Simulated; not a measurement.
# CH6O2Si: the cost of one run

Program: an electronic-structure code, Gaussian basis. Level of theory: PBE0-D4, def2-SVP first, then def2-TZVP. These are calculated values, not measurements.

152 further runs of the same task are left out: 152 set aside as unsound or not needed.

### 1 Starting geometry

The guess: 10 atoms, charge 0, spin multiplicity 1.

Atoms are counted from 1 here; the program's logs count them from 0.

Bond lengths: Si1–C3 1.814 Å, Si1–O5 1.611 Å, Si1–O6 1.604 Å, C3–H4 1.348 Å, C3–H7 1.086 Å, C3–H8 1.087 Å, O5–H9 0.959 Å, O6–H10 0.989 Å. Angles: C3–Si1–O5 129.7°, C3–Si1–O6 108.3°, O5–Si1–O6 112.6°, Si1–C3–H4 97.1°, Si1–C3–H7 117.6°, Si1–C3–H8 114.3°, H4–C3–H7 115.1°, H4–C3–H8 102.7°, H7–C3–H8 108.9°, Si1–O5–H9 123.2°, Si1–O6–H10 113.8°.

As a file:

```xyz
10
CH6O2Si
Si   -0.0463   -0.0766    0.9205
H    -0.6826   -0.1455   -2.0432
C     0.7035    0.9941   -0.3366
H     0.1066    0.4353   -1.4079
O     0.6340   -1.2023    1.8502
O    -1.5096   -0.4960    0.4160
H     1.7877    1.0325   -0.3818
H     0.3148    2.0088   -0.3498
H     0.3161   -2.1060    1.8976
H    -1.6242   -0.4443   -0.5650
```

Distances that are to change: H2–H4 1.17 Å, Si1–H2 3.03 Å, C3–H4 1.35 Å.

### 2 Constrained relaxation of the guess

hold/in.yaml reads:

```yaml
crystal:
  periodic: [false, false, false]
  atoms:
    - {symbol: Si, position_ang: [-0.046300, -0.076600, 0.920500]}
    - {symbol: H, position_ang: [-0.682600, -0.145500, -2.043200]}
    - {symbol: C, position_ang: [0.703500, 0.994100, -0.336600]}
    - {symbol: H, position_ang: [0.106600, 0.435300, -1.407900]}
    - {symbol: O, position_ang: [0.634000, -1.202300, 1.850200]}
    - {symbol: O, position_ang: [-1.509600, -0.496000, 0.416000]}
    - {symbol: H, position_ang: [1.787700, 1.032500, -0.381800]}
    - {symbol: H, position_ang: [0.314800, 2.008800, -0.349800]}
    - {symbol: H, position_ang: [0.316100, -2.106000, 1.897600]}
    - {symbol: H, position_ang: [-1.624200, -0.444300, -0.565000]}
basis:
  gaussian: {orbitals: def2-SVP}
hamiltonian: {xc: pbe0, dispersion: d4}
relax: {f_tol: 0.04, max_steps: 150, escape_saddle: false, constraints: [{distance: [1, 3]}, {distance: [0, 1]}, {distance: [2, 3]}]}
```

Command:

```console
$ dft run in.yaml --threads 4 --pin off --events-out ev --progress --plain --max-ram 9574MiB
```

**Question.** How long does this run take on 4 threads of Arm Neoverse V2, shared host?

About 8 s.
